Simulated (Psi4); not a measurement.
# PBE0/def2-TZVP (density fitting, core potential) run of TaCl5 (tantalum pentachloride)

What is the vertical ionisation energy of TaCl5 (tantalum pentachloride) at PBE0/def2-TZVP (density fitting, core potential)? 

Program for the calculation: Psi4 1.11.

1 further run of the same task is left out (it didn't finish).

### 1 The structure to begin with

The species is TaCl5 (6 atoms), meant as a singlet with charge 0. SMILES: `Cl[Ta](Cl)(Cl)(Cl)Cl`. The coordinates come from a PBE0-D4/def2-TZVP relaxation.

Bond lengths: Cl1–Ta2 2.274 Å, Ta2–Cl3 2.320 Å, Ta2–Cl4 2.320 Å, Ta2–Cl5 2.274 Å, Ta2–Cl6 2.274 Å. Angles: Cl1–Ta2–Cl3 90.0°, Cl1–Ta2–Cl4 90.0°, Cl1–Ta2–Cl5 120.0°, Cl1–Ta2–Cl6 120.0°, Cl3–Ta2–Cl4 180.0°, Cl3–Ta2–Cl5 90.0°, Cl3–Ta2–Cl6 90.0°, Cl4–Ta2–Cl5 90.0°, Cl4–Ta2–Cl6 90.0°, Cl5–Ta2–Cl6 120.0°.

### 2 The energy at PBE0/def2-TZVP (density fitting, core potential)

cl5ta.in reads:

```
memory 2.2 GB

molecule {
  0 1
  Cl    -0.945870    -1.732280     1.129070
  Ta    -0.000010     0.000020     0.000000
  Cl     0.088620    -1.299730    -1.919800
  Cl    -0.088890     1.299790     1.919770
  Cl     2.262070     0.225440    -0.048090
  Cl    -1.315920     1.506750    -1.080940
  symmetry c1
}

set basis def2-TZVP
set puream true
set e_convergence 1e-09
set d_convergence 1e-08
set scf_type df
set dft_radial_points 99
set dft_spherical_points 590

e, wfn = energy('pbe0', return_wfn=True)
oeprop(wfn, 'MULLIKEN_CHARGES', 'MAYER_INDICES', 'QUADRUPOLE', title='PBE0')
```

The run is started by

```
$ psi4 -i cl5ta.in -o cl5ta.out -n 1
```

cl5ta.out:

```text
[...]
    !!!  WARNING: ECP capability is in beta. Please check occupations closely.  !!!
[...]
  Running in c1 symmetry.
[...]
  Nuclear repulsion =  687.025809757522211
[...]
  Multiplicity = 1
[...]
  Nalpha       = 49
  Nbeta        = 49
[...]
    Number of basis functions: 225
[...]
   @DF-RKS iter   1: -2357.45176656977219   -1.17050e-01   3.31411e-03 ADIIS/DIIS
[...]
   @DF-RKS iter  12: -2357.63808868029446   -8.64020e-12   5.22625e-09 DIIS
[...]
  @DF-RKS Final Energy: -2357.63808868029446
   => Energetics <=
    Nuclear Repulsion Energy =            687.0258097575222109
    One-Electron Energy =               -4643.3374071784128319
    Two-Electron Energy =                1710.0256998312256655
    DFT Exchange-Correlation Energy =    -111.3521910906295744
    Empirical Dispersion Energy =           0.0000000000000000
    VV10 Nonlocal Energy =                  0.0000000000000000
    Total Energy =                      -2357.6380886802944588
[...]
 Multipole Moments:
 ------------------------------------------------------------------------------------
     Multipole            Electronic (a.u.)      Nuclear  (a.u.)        Total (a.u.)
 ------------------------------------------------------------------------------------
 L = 1.  Multiply by 2.5417464519 to convert [e a0] to [Debye]
 Dipole X            :         -0.0006725            0.0008354            0.0001630
 Dipole Y            :          0.0018513           -0.0018101            0.0000412
 Dipole Z            :         -0.0001132            0.0001392            0.0000261
 Magnitude           :                                                    0.0001701
 L = 2.  Multiply by 1.3450342976 to convert [e a0^2] to [Debye ang]
 Quadrupole XX       :       -534.5612120          471.0360537          -63.5251583
 Quadrupole XY       :          4.0370871           -3.9466411            0.0904460
[...]
  Mulliken Charges: (a.u.)
   Center  Symbol    Alpha    Beta     Spin     Total
       1    CL     8.60527  8.60527  0.00000 -0.21055
       2    TA     5.92818  5.92818  0.00000  1.14364
       3    CL     8.62801  8.62801  0.00000 -0.25602
       4    CL     8.62801  8.62801  0.00000 -0.25601
       5    CL     8.60526  8.60526  0.00000 -0.21051
       6    CL     8.60527  8.60527  0.00000 -0.21055
   Total alpha = 49.00000, Total beta = 49.00000, Total charge =  0.00000
  Mayer Bond Indices:
[...]
```

Wall time 61 s (1 thread of Intel Xeon Platinum 8259CL at 2.50GHz (Skylake/Cascade Lake), shared host); peak memory 1.2 GiB.

### 3 The doublet cation, same level

job.in reads:

```
memory 2200 mb

molecule system {
  1 2
  Cl    -0.945870    -1.732280     1.129070
  Ta    -0.000010     0.000020     0.000000
  Cl     0.088620    -1.299730    -1.919800
  Cl    -0.088890     1.299790     1.919770
  Cl     2.262070     0.225440    -0.048090
  Cl    -1.315920     1.506750    -1.080940
  symmetry c1
}

set basis def2-TZVP
set reference uks
set puream true
set e_convergence 1e-09
set d_convergence 1e-08
set scf_type df
set dft_radial_points 99
set dft_spherical_points 590
set maxiter 100

E, wfn = energy("pbe0", return_wfn=True)
oeprop(wfn, "DIPOLE", "LOWDIN_CHARGES", "MAYER_INDICES")
```

The run is started by

```
$ psi4 -n 1 job.in job.out
```

job.out:

```text
[...]
    !!!  WARNING: ECP capability is in beta. Please check occupations closely.  !!!
[...]
  Running in c1 symmetry.
[...]
  Nuclear repulsion =  687.025809757522211
[...]
  Multiplicity = 2
[...]
  Nalpha       = 49
  Nbeta        = 48
[...]
    Number of basis functions: 225
[...]
   @DF-UKS iter   1: -2357.07343478900430    2.61282e-01   3.01859e-03 DIIS/ADIIS
[...]
   @DF-UKS iter  31: -2357.23454992094457   -1.55524e-10   8.68510e-09 DIIS
[...]
   @S^2 Observed:                7.607793869E-01
[...]
    Orbital Energies [Eh]
    ---------------------
    Alpha Occupied:
       1A   -101.955703     2A   -101.929268     3A   -101.929252
       4A   -101.925613     5A   -101.925386     6A     -9.780532
       7A     -9.754661     8A     -9.754644     9A     -9.751227
      10A     -9.751004    11A     -7.513352    12A     -7.509207
      13A     -7.506640    14A     -7.488083    15A     -7.488066
      16A     -7.482669    17A     -7.482654    18A     -7.480962
      19A     -7.480748    20A     -7.480634    21A     -7.480620
      22A     -7.480495    23A     -7.480244    24A     -7.478467
      25A     -7.478254    26A     -3.070361    27A     -1.801452
      28A     -1.799981    29A     -1.799160    30A     -1.083937
      31A     -1.064870    32A     -1.049554    33A     -1.047133
      34A     -1.045969    35A     -0.655616    36A     -0.644041
[...]
  @DF-UKS Final Energy: -2357.23454992094457
   => Energetics <=
    Nuclear Repulsion Energy =            687.0258097575222109
    One-Electron Energy =               -4624.0661153013934381
    Two-Electron Energy =                1690.8787936040766908
    DFT Exchange-Correlation Energy =    -111.0730379811503212
    Empirical Dispersion Energy =           0.0000000000000000
    VV10 Nonlocal Energy =                  0.0000000000000000
    Total Energy =                      -2357.2345499209445734
[...]
 Multipole Moments:
 ------------------------------------------------------------------------------------
     Multipole            Electronic (a.u.)      Nuclear  (a.u.)        Total (a.u.)
 ------------------------------------------------------------------------------------
 L = 1.  Multiply by 2.5417464519 to convert [e a0] to [Debye]
 Dipole X            :          0.2946969            0.0008354            0.2955323
 Dipole Y            :          0.0327942           -0.0018101            0.0309841
 Dipole Z            :         -0.0076013            0.0001392           -0.0074621
 Magnitude           :                                                    0.2972457
[...]
```

It took 3 min on 1 thread of Intel Xeon Platinum 8259CL at 2.50GHz (Skylake/Cascade Lake), shared host; peak memory 1.2 GiB.

### 4 What came out

Level: PBE0/def2-TZVP (density fitting, core potential).

| quantity | value |
| --- | --- |
| singlet TaCl5: total energy | -2357.63809 Eh |
| singlet TaCl5: dipole moment | 0.00 D |
| singlet TaCl5: HOMO energy | -9.19 eV |
| singlet TaCl5: LUMO energy | -3.72 eV |
| singlet TaCl5: HOMO–LUMO gap | 5.47 eV |
| doublet cation: total energy | -2357.23455 Eh |
| doublet cation: HOMO energy (highest over α and β) | -14.05 eV |
| doublet cation: LUMO energy (lowest over α and β) | -12.77 eV |
| doublet cation: ⟨S²⟩ | 0.761 |
| vertical ionisation energy (to the doublet cation) | 10.981 eV |

What this shows: Removing an electron at fixed nuclei costs 10.98 eV (1059 kJ/mol). −ε(HOMO) before ionisation, 9.19 eV, is 1.79 eV below this ionisation energy.
